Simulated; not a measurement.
# Ti3WC4: a trial structure relaxed

Where does Ti3WC4 go from the start given, Tl3VS4 type (I-43m, No. 217)?

Method: DFT PBEsol, scalar-relativistic, plane waves, PAW.

### 1 Starting point

It takes space group I-43m (No. 217, cubic). Conventional cell: a = 5.624 Å, b = 5.624 Å, c = 5.624 Å, α = 90.00°, β = 90.00°, γ = 90.00°. Ti (site symmetry -42m) is surrounded by 4 C at 2.30 Å. Around W (site symmetry -43m) lie 4 C at 1.63 Å. C (site symmetry 3m) has 1 W at 1.63 Å and 3 Ti at 2.30 Å in its first shell of neighbours.

Structure file:

```cif
data_structure
_symmetry_space_group_name_H-M 'I-43m'
_symmetry_Int_Tables_number 217
_cell_length_a 5.6240
_cell_length_b 5.6240
_cell_length_c 5.6240
_cell_angle_alpha 90.000
_cell_angle_beta 90.000
_cell_angle_gamma 90.000
_cell_volume 177.89
loop_
_atom_site_label
_atom_site_type_symbol
_atom_site_symmetry_multiplicity
_atom_site_Wyckoff_symbol
_atom_site_fract_x
_atom_site_fract_y
_atom_site_fract_z
_atom_site_occupancy
Ti1 Ti 6 b 0.50000 0.00000 0.00000 1
W1 W 2 a 0.00000 0.00000 0.00000 1
C1 C 8 c 0.16700 0.16700 0.16700 1
```

### 2 A first look at the start

File input.yaml:

```yaml
crystal:
  lattice:
    - [-2.8120182558, 2.8120182558, 2.8120182558]
    - [2.8120182558, -2.8120182558, 2.8120182558]
    - [2.8120182558, 2.8120182558, -2.8120182558]
  atoms:
    - { symbol: Ti, position: [0.0, 0.5, 0.5] }
    - { symbol: Ti, position: [0.5, 0.0, 0.5] }
    - { symbol: Ti, position: [0.5, 0.5, 0.0] }
    - { symbol: W, position: [0.0, 0.0, 0.0] }
    - { symbol: C, position: [0.334, 0.334, 0.334] }
    - { symbol: C, position: [0.666, 0.0, 0.0] }
    - { symbol: C, position: [0.0, 0.0, 0.666] }
    - { symbol: C, position: [0.0, 0.666, 0.0] }
basis:
  ecutwfc: 420
kpoints:
  mp_grid: { grid: [4, 4, 4] }
hamiltonian:
  xc: pbesol
scf:
  occupations: { method: gaussian, width: 0.1 }
  lower_state_search: "off"
output:
  forces: true
  stress: true
  eigenvalues: true
```

On the command line:

```console
> dft run input.yaml --threads 1 --pin off --max-ram 2560MiB --backend cpu --events-out ev --progress --plain --runs-dir out
```

Standard output (excerpt; [...] marks lines left out):

```text
[...]
SCF converged after 7 iterations
Free energy (F): -18653.217138 eV
[...]
E sigma→0 (E₀):  -18653.212575 eV
Entropy (-TS):   -0.009127 eV (-1.141 meV/atom)
Fermi energy:    14.297587 eV
[...]
--- Forces (eV/Å), atoms counted from 1 ---
  atom   1  Ti     0.00000000     0.00000000    -0.00000000
  atom   2  Ti    -0.00000000    -0.00000000     0.00000000
  atom   3  Ti     0.00000000    -0.00000000     0.00000000
  atom   4  W     -0.00000000     0.00000000    -0.00000000
  atom   5  C     10.12173281    10.12173281    10.12173281
  atom   6  C     10.12173281   -10.12173281   -10.12173281
  atom   7  C    -10.12173281   -10.12173281    10.12173281
  atom   8  C    -10.12173281    10.12173281   -10.12173281
[...]
--- Stress (GPa, compression-positive) ---
       55.843965      -0.000000      -0.000000
       -0.000000      55.843965      -0.000000
        0.000000      -0.000000      55.843965
  P = ⅓ Tr σ = 55.8440 GPa (558.440 kbar)
--- Band table (eV; the first three rows and the last of 8) ---
[...]
```

Run time: 3.3 s. Hardware: 1 thread of Arm Neoverse V1, shared host; peak memory 0.33 GiB.

The probe gives pressure 55.8 GPa, largest force 17.53 eV/Å, gap on this mesh none (metal). Stress or forces are large, so a loose relaxation on a coarse mesh comes first.

### 3 A loose first relaxation

input.yaml: that of step 2 with these lines changed.

```diff
@@ -27 +27,6 @@
   eigenvalues: true
+relax:
+  adjacent_minimum: "off"
+  f_tol: 0.04
+  max_steps: 70
+  cell: { stress_tol: 0.4 }
```

On the command line:

```console
> dft run input.yaml --threads 1 --pin off --max-ram 2560MiB --backend cpu --events-out ev --progress --plain --runs-dir out
```

Standard output:

```text
Warning: RAYON_NUM_THREADS=1 ignored (pool sized by the plan → 1); use --threads N
Engine: dft, aarch64-unknown-linux-gnu
Pseudopotentials: kind: paw
Pseudopotential: Ti, paw, valence charge 12, recommended cutoff 420 eV (normal), Ti.paw
Pseudopotential: W, paw, valence charge 14, recommended cutoff 420 eV (normal), W.paw
Pseudopotential: C, paw, valence charge 4, recommended cutoff 420 eV (normal), C.paw
Functional definition: PBEsol
  exchange = pbesol_x
  correlation = pbesol_c
Crystal: 8 atoms, lattice volume = 88.944 Å³
Basis set: ecut = 420 eV, 1745 PW (Γ), exchange–correlation on 72×72×72 points (8 copies of the dense FFT grid, shifted against one another)
Bands: 41, of which v1, the nominal top of the filled ones, is band 33 counted from 1 (32 counted from 0)
Symmetry: 24 space group operations
Space group: I-43m (ITA 217), of the structure as read, at distance tolerance 4.5e-5 Å
k-points: 8 of 64 (time reversal used)
Non-local potential: Ti, projectors of the file, l = 0: 3, l = 1: 2, l = 2: 3, l = 3: 1
Non-local potential: W, projectors of the file, l = 0: 3, l = 1: 2, l = 2: 2, l = 3: 1
Non-local potential: C, projectors of the file, l = 0: 2, l = 1: 2, l = 2: 1
PAW form: soft (Blöchl's): semilocal exchange-correlation on the pseudo side does not see the compensation charge
PAW frozen core: Ti, regenerated for the run's functional, and the local potential with it (the file was generated under x = pbe(κ = 0.804, μ = 0.2195149727645171), c = pbe(β = 0.06672455060314922))
PAW frozen core: W, regenerated for the run's functional, and the local potential with it (the file was generated under x = pbe(κ = 0.804, μ = 0.2195149727645171), c = pbe(β = 0.06672455060314922))
PAW frozen core: C, regenerated for the run's functional, and the local potential with it (the file was generated under x = pbe(κ = 0.804, μ = 0.2195149727645171), c = pbe(β = 0.06672455060314922))
PAW one-centre angular grid: Ti, 590 points (default); XC on 64 Gauss nodes
PAW one-centre angular grid: W, 590 points (default); XC on 64 Gauss nodes
PAW one-centre angular grid: C, 110 points (default); XC on 64 Gauss nodes
Initial density: superposition of atomic densities (neutral atoms: chi_scale 0, normalization atom), corrected by the library's trained network
Initial wavefunctions: pseudopotential atomic-orbital guess
Functional: x = pbesol(κ = 0.804, μ = 0.12345679012345678), c = pbesol(β = 0.046)
SCF iter   1: F=—  HF=-18653.258774 eV  |F-HF|=—  |Δ(HF+E_count)|=         —  Δρ=1.69e-2  dr2=1.91e-1  ethr=1.77e-3  ⟨swp⟩=5.0  Hψ=1135  notcnv=0  defer=2
preconditioner: auto → Resta (q_TF=auto, 2.596 Å⁻¹)  ε∞=14.5  [insulator: Δε(μ)=0.215 eV  Ē_g=6.248 eV  σ=0.100 eV  W_gap=0.87  n_scr=18 (ndim 8)  ℏωp=23.0 eV  f_vac=0.000  D(μ)=1.89/eV (n_scr^D=12)  ε∞_Penn≈14.5]
SCF iter   2: F=—  HF=-18653.222596 eV  |F-HF|=—  |Δ(HF+E_count)|=   3.62e-2  Δρ=7.65e-3  dr2=3.61e-2  ethr=2.90e-4  ⟨swp⟩=2.0  Hψ=536  notcnv=0  defer=3
SCF iter   3: F=—  HF=-18653.217041 eV  |F-HF|=—  |Δ(HF+E_count)|=   5.55e-3  Δρ=1.69e-3  dr2=1.98e-3  ethr=5.47e-5  ⟨swp⟩=2.1  Hψ=471  notcnv=0  defer=3
SCF iter   4: F=—  HF=-18653.217134 eV  |F-HF|=—  |Δ(HF+E_count)|=   9.28e-5  Δρ=3.49e-4  dr2=1.19e-4  ethr=3.00e-6  ⟨swp⟩=2.4  Hψ=484  notcnv=0  defer=3
SCF iter   5: F=—  HF=-18653.217130 eV  |F-HF|=—  |Δ(HF+E_count)|=   4.18e-6  Δρ=8.64e-5  dr2=5.10e-6  ethr=1.80e-7  ⟨swp⟩=2.1  Hψ=459  notcnv=0  defer=3
SCF iter   6: F=—  HF=-18653.217138 eV  |F-HF|=—  |Δ(HF+E_count)|=   8.31e-6  Δρ=2.18e-5  dr2=5.47e-7  ethr=7.73e-9  ⟨swp⟩=2.9  Hψ=587  notcnv=0  defer=10
SCF iter   7: F=-18653.217138 eV  HF=-18653.217138 eV  |F-HF|=1.33e-9  |Δ(HF+E_count)|=   5.42e-8  Δρ=4.43e-6  dr2=1.31e-8  ethr=1.52e-10  ⟨swp⟩=9.9  Hψ=1336  notcnv=0
SCF 1 converged in 7 iterations: F = -18653.217138 eV  dr2 = 1.31e-8
relax step   1: F+E_penalty+E_count = -18653.21713828 eV  Δ(F+E_penalty+E_count) = +0.000e0 eV  max|allowed force component| = 1.012e1 eV/Å  Δτ_max = 0.0000 Å  P = +55.844 GPa  Ω = 88.944 Å³  (7 SCF iters, dr2 threshold 1.00e-7 eV, accepted)
Crystal: 8 atoms, lattice volume = 87.592 Å³
Basis set: ecut = 420 eV, 1721 PW (Γ), exchange–correlation on 72×72×72 points (8 copies of the dense FFT grid, shifted against one another)
Initial density: handed on by an earlier stage of this run
Initial wavefunctions: those handed on with the density
SCF iter   1: F=—  HF=-18662.144507 eV  |F-HF|=—  |Δ(HF+E_count)|=         —  Δρ=4.67e-2  dr2=3.92e0  ethr=3.10e-3  ⟨swp⟩=7.9  Hψ=1283  notcnv=0  defer=2
preconditioner: auto → Resta (q_TF=auto, 2.603 Å⁻¹)  ε∞=15.9  [insulator: Δε(μ)=0.143 eV  Ē_g=5.996 eV  σ=0.100 eV  W_gap=0.69  n_scr=18 (ndim 8)  ℏωp=23.1 eV  f_vac=0.000  D(μ)=4.27/eV (n_scr^D=42)  ε∞_Penn≈15.9]
SCF iter   2: F=—  HF=-18661.445758 eV  |F-HF|=—  |Δ(HF+E_count)|=   6.99e-1  Δρ=2.05e-2  dr2=8.18e-1  ethr=3.10e-3  ⟨swp⟩=2.1  Hψ=546  notcnv=0  defer=10
SCF iter   3: F=—  HF=-18661.274872 eV  |F-HF|=—  |Δ(HF+E_count)|=   1.71e-1  Δρ=3.85e-3  dr2=1.95e-2  ethr=1.24e-3  ⟨swp⟩=2.2  Hψ=471  notcnv=0  defer=13
SCF iter   4: F=—  HF=-18661.269441 eV  |F-HF|=—  |Δ(HF+E_count)|=   5.43e-3  Δρ=7.83e-4  dr2=5.95e-4  ethr=2.96e-5  ⟨swp⟩=2.0  Hψ=485  notcnv=0  defer=14
SCF iter   5: F=—  HF=-18661.269345 eV  |F-HF|=—  |Δ(HF+E_count)|=   9.55e-5  Δρ=2.27e-4  dr2=3.47e-5  ethr=9.02e-7  ⟨swp⟩=2.1  Hψ=465  notcnv=0  defer=14
SCF iter   6: F=—  HF=-18661.269343 eV  |F-HF|=—  |Δ(HF+E_count)|=   2.32e-6  Δρ=4.26e-5  dr2=1.32e-6  ethr=5.25e-8  ⟨swp⟩=2.8  Hψ=531  notcnv=0  defer=14
SCF iter   7: F=-18661.269343 eV  HF=-18661.269343 eV  |F-HF|=6.37e-10  |Δ(HF+E_count)|=   1.14e-7  Δρ=4.89e-6  dr2=9.26e-9  ethr=1.21e-9  ⟨swp⟩=11.4  Hψ=1440  notcnv=0
SCF 2 converged in 7 iterations: F = -18661.269343 eV  dr2 = 9.26e-9
relax step   2: F+E_penalty+E_count = -18661.26934293 eV  Δ(F+E_penalty+E_count) = -8.052e0 eV  max|allowed force component| = 2.816e0 eV/Å  Δτ_max = 0.1995 Å  P = +15.119 GPa  Ω = 87.592 Å³  energy of the carried Pulay correction = +2.473e-3 eV  (7 SCF iters, dr2 threshold 8.00e-7 eV, accepted)
Crystal: 8 atoms, lattice volume = 86.734 Å³
iter 1 solved again at ethr=8.69e-4 eV; its pass at ethr=3.10e-3 eV (dr2=5.74e-1 eV) is discarded
SCF iter   1: F=—  HF=-18662.399692 eV  |F-HF|=—  |Δ(HF+E_count)|=         —  Δρ=1.68e-2  dr2=5.69e-1  ethr=8.69e-4  ⟨swp⟩=1.1  Hψ=1440  notcnv=0
preconditioner: auto → Resta (q_TF=auto, 2.607 Å⁻¹)  ε∞=15.6  [insulator: Δε(μ)=0.104 eV  Ē_g=6.086 eV  σ=0.100 eV  W_gap=0.53  n_scr=18 (ndim 8)  ℏωp=23.2 eV  f_vac=0.000  D(μ)=3.93/eV (n_scr^D=42)  ε∞_Penn≈15.6]
SCF iter   2: F=—  HF=-18662.309998 eV  |F-HF|=—  |Δ(HF+E_count)|=   8.97e-2  Δρ=7.79e-3  dr2=1.22e-1  ethr=8.61e-4  ⟨swp⟩=2.1  Hψ=437  notcnv=0
SCF iter   3: F=—  HF=-18662.284360 eV  |F-HF|=—  |Δ(HF+E_count)|=   2.56e-2  Δρ=1.28e-3  dr2=1.96e-3  ethr=1.84e-4  ⟨swp⟩=2.0  Hψ=431  notcnv=0
SCF iter   4: F=—  HF=-18662.283861 eV  |F-HF|=—  |Δ(HF+E_count)|=   4.98e-4  Δρ=3.35e-4  dr2=8.09e-5  ethr=2.96e-6  ⟨swp⟩=2.0  Hψ=464  notcnv=0
SCF iter   5: F=—  HF=-18662.283854 eV  |F-HF|=—  |Δ(HF+E_count)|=   7.48e-6  Δρ=8.91e-5  dr2=5.59e-6  ethr=1.23e-7  ⟨swp⟩=2.2  Hψ=488  notcnv=0
SCF iter   6: F=-18662.283853 eV  HF=-18662.283853 eV  |F-HF|=1.31e-7  |Δ(HF+E_count)|=   4.41e-7  Δρ=1.70e-5  dr2=2.08e-7  ethr=1.21e-9  ⟨swp⟩=7.5  Hψ=1369  notcnv=0
SCF 3 converged in 6 iterations: F = -18662.283853 eV  dr2 = 2.08e-7
relax step   3: F+E_penalty+E_count = -18662.28385334 eV  Δ(F+E_penalty+E_count) = -1.015e0 eV  max|allowed force component| = 1.251e0 eV/Å  Δτ_max = 0.0782 Å  P = +5.647 GPa  Ω = 86.734 Å³  energy of the carried Pulay correction = +4.061e-3 eV  (6 SCF iters, dr2 threshold 8.00e-7 eV, accepted)
[... 11 lines left out ...]
relax step   4: F+E_penalty+E_count = -18662.63883157 eV  Δ(F+E_penalty+E_count) = -3.550e-1 eV  max|allowed force component| = 4.783e-1 eV/Å  Δτ_max = 0.0684 Å  P = +1.745 GPa  Ω = 85.106 Å³  energy of the carried Pulay correction = +7.120e-3 eV  (6 SCF iters, dr2 threshold 8.00e-7 eV, accepted)
[... 10 lines left out ...]
relax step   5: F+E_penalty+E_count = -18662.73236834 eV  Δ(F+E_penalty+E_count) = -9.354e-2 eV  max|allowed force component| = 1.972e-1 eV/Å  Δτ_max = 0.0451 Å  P = +0.820 GPa  Ω = 83.720 Å³  energy of the carried Pulay correction = +9.769e-3 eV  (6 SCF iters, dr2 threshold 8.00e-7 eV, accepted)
[... 10 lines left out ...]
relax step   6: F+E_penalty+E_count = -18662.75432662 eV  Δ(F+E_penalty+E_count) = -2.196e-2 eV  max|allowed force component| = 4.780e-2 eV/Å  Δτ_max = 0.0458 Å  P = -0.417 GPa  Ω = 82.624 Å³  energy of the carried Pulay correction = +1.189e-2 eV  (6 SCF iters, dr2 threshold 8.00e-7 eV, accepted)
[... 11 lines left out ...]
relax step   7: F+E_penalty+E_count = -18662.75525924 eV  Δ(F+E_penalty+E_count) = -9.326e-4 eV  max|allowed force component| = 1.945e-2 eV/Å  Δτ_max = 0.0084 Å  P = +0.779 GPa  Ω = 82.499 Å³  energy of the carried Pulay correction = +1.214e-2 eV  (6 SCF iters, dr2 threshold 4.35e-7 eV, accepted)
[... 12 lines left out ...]
relax step   8: F+E_penalty+E_count = -18662.75535764 eV  Δ(F+E_penalty+E_count) = -9.840e-5 eV  max|allowed force component| = 6.880e-4 eV/Å  Δτ_max = 0.0005 Å  P = +0.008 GPa  Ω = 82.764 Å³  energy of the carried Pulay correction = +1.162e-2 eV  (6 SCF iters, dr2 threshold 8.00e-7 eV, accepted)
Basis set: ecut = 420 eV, 1601 PW (Γ), exchange–correlation on 64×64×64 points (8 copies of the dense FFT grid, shifted against one another)
Initial wavefunctions: pseudopotential atomic-orbital guess (no wavefunctions were taken with the density)
iter 1 solved again at ethr=5.42e-8 eV; its pass at ethr=3.10e-3 eV (dr2=3.58e-5 eV) is discarded
SCF iter   1: F=—  HF=-18662.748058 eV  |F-HF|=—  |Δ(HF+E_count)|=         —  Δρ=2.48e-4  dr2=9.83e-6  ethr=5.42e-8  ⟨swp⟩=3.1  Hψ=2016  notcnv=0
preconditioner: auto → Resta (q_TF=auto, 2.627 Å⁻¹)  ε∞=15.2  [insulator: Δε(μ)=0.195 eV  Ē_g=6.307 eV  σ=0.100 eV  W_gap=0.83  n_scr=18 (ndim 8)  ℏωp=23.8 eV  f_vac=0.000  D(μ)=2.39/eV (n_scr^D=12)  ε∞_Penn≈15.2]
SCF iter   2: F=—  HF=-18662.748045 eV  |F-HF|=—  |Δ(HF+E_count)|=   1.31e-5  Δρ=1.29e-4  dr2=1.87e-6  ethr=1.49e-8  ⟨swp⟩=2.6  Hψ=473  notcnv=0
SCF iter   3: F=—  HF=-18662.748048 eV  |F-HF|=—  |Δ(HF+E_count)|=   3.41e-6  Δρ=1.75e-5  dr2=3.42e-8  ethr=2.84e-9  ⟨swp⟩=2.0  Hψ=440  notcnv=0
iter 4 did not close the SCF: its close was put off for the readings that it lacked (scf_convergence_deferred on its scf_iter line)
SCF iter   4: F=-18662.748048 eV  HF=-18662.748048 eV  |F-HF|=6.51e-10  |Δ(HF+E_count)|=   4.01e-8  Δρ=1.21e-6  dr2=9.59e-10  ethr=5.18e-11  ⟨swp⟩=2.6  Hψ=592  notcnv=0
iter 5 did not close the SCF: its close was put off for the readings that it lacked (scf_convergence_deferred on its scf_iter line)
SCF iter   5: F=-18662.748048 eV  HF=-18662.748048 eV  |F-HF|=2.18e-11  |Δ(HF+E_count)|=  1.09e-11  Δρ=2.14e-7  dr2=2.46e-11  ethr=1.45e-12  ⟨swp⟩=2.0  Hψ=448  notcnv=0
SCF iter   6: F=-18662.748048 eV  HF=-18662.748048 eV  |F-HF|=3.64e-12  |Δ(HF+E_count)|=  1.09e-11  Δρ=2.57e-8  dr2=4.17e-13  ethr=1.00e-12  ⟨swp⟩=1.4  Hψ=721  notcnv=0
SCF 9 converged in 6 iterations: F = -18662.748048 eV  dr2 = 4.17e-13
relax step   9: F+E_penalty+E_count = -18662.74804818 eV  Δ(F+E_penalty+E_count) = +7.309e-3 eV  max|allowed force component| = 4.762e-4 eV/Å  Δτ_max = 0.0000 Å  P = -0.167 GPa  Ω = 82.764 Å³  stress off target by 1.67e-1 GPa  SCF on the basis re-selected at this cell (its energy is not comparable with the rows above)  (6 SCF iters)
basis re-selected at this cell: Δ(F+E_penalty+E_count) = +7.309e-3 eV, ΔP = -0.175 GPa vs the last step (what re-selecting the basis moved, of the pressure what is left beyond the Pulay correction that the steps carried, after the strain that the cell walked since its last selection, with what the two solves' SCF thresholds leave and, on support functions, any second-order correction that the steps lacked; it is no measure of the basis error at this ecutwfc). The dense FFT grid was sized anew with the basis: this SCF ran on 32×32×32 points, the steps before it on 36×36×36, so part of this shift can come from that change (see relax.cell in the input reference). This SCF's stress stands 1.67e-1 GPa from its target on what of the cell is left free (relax.cell.stress_tol is 4.00e-1 GPa) and its largest allowed force component is 4.76e-4 eV/Å (relax.f_tol is 4.00e-2 eV/Å): within both
SCF converged after 6 iterations
Free energy (F): -18662.748048 eV
Harris-Foulkes:  -18662.748048 eV  (|F-HF|=3.64e-12)
Internal energy: -18662.736102 eV  (E = F + TS)
E sigma→0 (E₀):  -18662.742075 eV
Entropy (-TS):   -0.011946 eV (-1.493 meV/atom)
Fermi energy:    15.982300 eV
--- Per-component energies (eV) ---
  E_band       = -398.004995
  E_kinetic    = 1625.437492
  E_local      = -3071.091289  (includes V_loc(G=0)·N_el)
  E_nonlocal   = 137.405500
  E_hartree    = 1209.071819
  E_xc         = -750.168713
  E_vxc        = -845.928147  (∫ρ·V_xc dr)
  E_paw        = -11882.254525  (= ΣΔE_a)
  E_vpaw       = -661.972439  (= ΣTr[D̂ρ^β])
  E_aug_tail   = 0.000261  (compensation charges beyond the density's cutoff)
  E_ewald      = -5931.860994
  E_core_change = 0.724347  (= ΣΔE_core)
  E_smearing   = -0.011946  (= −TS)
  E_closure    = 0.000000  (closes the sum)
  Σ components = -18662.748048   (vs F -18662.748048, Δ=0.00e0)
--- Forces (eV/Å), atoms counted from 1 ---
  atom   1  Ti     0.00000000     0.00000000    -0.00000000
  atom   2  Ti     0.00000000     0.00000000     0.00000000
  atom   3  Ti    -0.00000000    -0.00000000     0.00000000
  atom   4  W     -0.00000000    -0.00000000     0.00000000
  atom   5  C     -0.00047622    -0.00047622    -0.00047622
  atom   6  C     -0.00047622     0.00047622     0.00047622
  atom   7  C      0.00047622     0.00047622    -0.00047622
  atom   8  C      0.00047622    -0.00047622     0.00047622
  max |Σ_I F_I| component: 3.13e-16 eV/Å
--- Stress (GPa, compression-positive) ---
       -0.166511      -0.000000       0.000000
       -0.000000      -0.166511      -0.000000
        0.000000      -0.000000      -0.166511
  P = ⅓ Tr σ = -0.1665 GPa (-1.665 kbar)
--- Band table (eV; the first three rows and the last of 8) ---
  k-point 0: bands = ["-57.4908", "-40.4101", "-40.2849", "-40.2849", "-21.9593", "-21.9593", "-21.9593", "-17.0451", "-17.0451", "-17.0451", "-16.7214", "-16.7214", "-16.7214", "-16.4268", "-16.4268", "-16.4268", "2.9923", "6.0324", "6.0324", "6.0324", "12.5487", "12.5487", "12.8805", "12.8805", "12.8805", "13.0805", "13.0805", "13.0805", "13.6212", "15.1377", "15.1377", "15.5791", "15.5791", "15.5791", "17.8225", "17.8225", "17.8225", "19.0564", "19.0564", "19.0564", "19.2862"]
  k-point 1: bands = ["-57.4908", "-40.3941", "-40.3010", "-40.2857", "-21.9598", "-21.9494", "-21.9481", "-17.0476", "-16.9635", "-16.9557", "-16.7519", "-16.7359", "-16.7183", "-16.5221", "-16.5146", "-16.4300", "3.5842", "5.9905", "6.1482", "6.2975", "11.2751", "11.7171", "12.0148", "12.1204", "12.6585", "12.9139", "13.2401", "13.3296", "14.3787", "15.3464", "15.4679", "15.7466", "15.8351", "16.2386", "17.2847", "17.5784", "17.5837", "18.1633", "18.4572", "18.6471", "18.8112"]
  k-point 2: bands = ["-57.4908", "-40.3680", "-40.3270", "-40.2865", "-21.9603", "-21.9394", "-21.9368", "-17.0500", "-16.8119", "-16.7787", "-16.7474", "-16.7448", "-16.7221", "-16.7151", "-16.6958", "-16.4333", "4.7278", "5.3150", "6.2682", "6.6062", "10.7043", "10.9728", "11.5848", "11.5912", "12.4063", "12.9037", "13.1390", "13.3603", "14.6937", "15.3242", "15.4648", "15.8693", "16.0899", "16.6976", "16.8099", "17.2167", "17.3740", "18.1267", "18.2571", "18.3925", "18.5250"]
  k-point 7: bands = ["-57.4908", "-40.3663", "-40.3663", "-40.2471", "-21.9627", "-21.9627", "-21.9627", "-17.0647", "-17.0647", "-17.0647", "-16.7017", "-16.7017", "-16.7017", "-16.4313", "-16.4313", "-16.4313", "6.1662", "6.1662", "6.1662", "6.8938", "9.4998", "9.4998", "10.2964", "10.2964", "10.2964", "11.4731", "14.5767", "14.5767", "14.5859", "14.5859", "14.5859", "15.1407", "15.1407", "15.1407", "15.4319", "19.3866", "19.3866", "19.3866", "20.1385", "20.4528", "20.4528"]
--- Relaxed structure (8 steps of the walk, 8 accepted, 1 SCFs on fresh bases) ---
  F+E_penalty+E_count = -18662.74804818 eV   max|allowed force component| = 4.762e-4 eV/Å   (the final SCF, on the basis selected at the relaxed cell)
  cell:  # Å, volume = 82.7643 Å³
    - [-2.7453291478178734, 2.7453291478178734, 2.7453291478178734]
    - [2.7453291478178734, -2.7453291478178734, 2.7453291478178734]
    - [2.7453291478178734, 2.7453291478178734, -2.7453291478178734]
  atoms:
    - { symbol: Ti, position: [6.940082648640908e-19, 0.5, 0.5] }
    - { symbol: Ti, position: [0.5, 1.0024563825814663e-18, 0.5] }
    - { symbol: Ti, position: [0.5, 0.5, 9.253443531521225e-19] }
    - { symbol: W, position: [6.940082648640938e-19, 1.0024563825814642e-18, 9.253443531521208e-19] }
    - { symbol: C, position: [0.42187614593166145, 0.42187614593166145, 0.42187614593166145] }
    - { symbol: C, position: [0.5781238540683387, 0.0, 0.0] }
    - { symbol: C, position: [0.0, 0.0, 0.5781238540683387] }
    - { symbol: C, position: [0.0, 0.5781238540683387, 0.0] }
```

Run time: 32 s. Hardware: 1 thread of Arm Neoverse V1, shared host; peak memory 0.34 GiB.

Relaxation path:

| step | E - E(step 1) (eV/cell) | largest force component (eV/Å) | pressure (GPa) | volume (Å³) |
| --- | --- | --- | --- | --- |
| 1 | 0.0000 | 10.1217 | 55.84 | 88.94 |
| 2 | -8.0522 | 2.8157 | 15.12 | 87.59 |
| 3 | -9.0667 | 1.2511 | 5.65 | 86.73 |
| 4 | -9.4217 | 0.4783 | 1.74 | 85.11 |
| 5 | -9.5152 | 0.1972 | 0.82 | 83.72 |
| 6 | -9.5372 | 0.0478 | -0.42 | 82.62 |
| 7 | -9.5381 | 0.0194 | 0.78 | 82.50 |
| 8 | -9.5382 | 0.0007 | 0.01 | 82.76 |
| 9 | -9.5309 | 0.0005 | -0.17 | 82.76 |

Step 1 is the start. Step 9 repeats the geometry before it on a plane-wave basis chosen anew for that cell, so its energy need not be comparable with the rows above.

Lengths and angles in the start's conventional setting:

|  | before | after | change |
| --- | --- | --- | --- |
| a (Å) | 5.624 | 5.491 | -2.4 % |
| b (Å) | 5.624 | 5.491 | -2.4 % |
| c (Å) | 5.624 | 5.491 | -2.4 % |
| volume (Å³/atom) | 11.12 | 10.35 | -6.9 % |
| shortest distance (Å) | 1.627 | 2.006 | +23.3 % |
| space group (0.01 Å) | I-43m | I-43m | same |

The run keeps the 24 symmetry operations of the start, so it could not have lowered the symmetry.

(Part 1 of 2 ends here.)
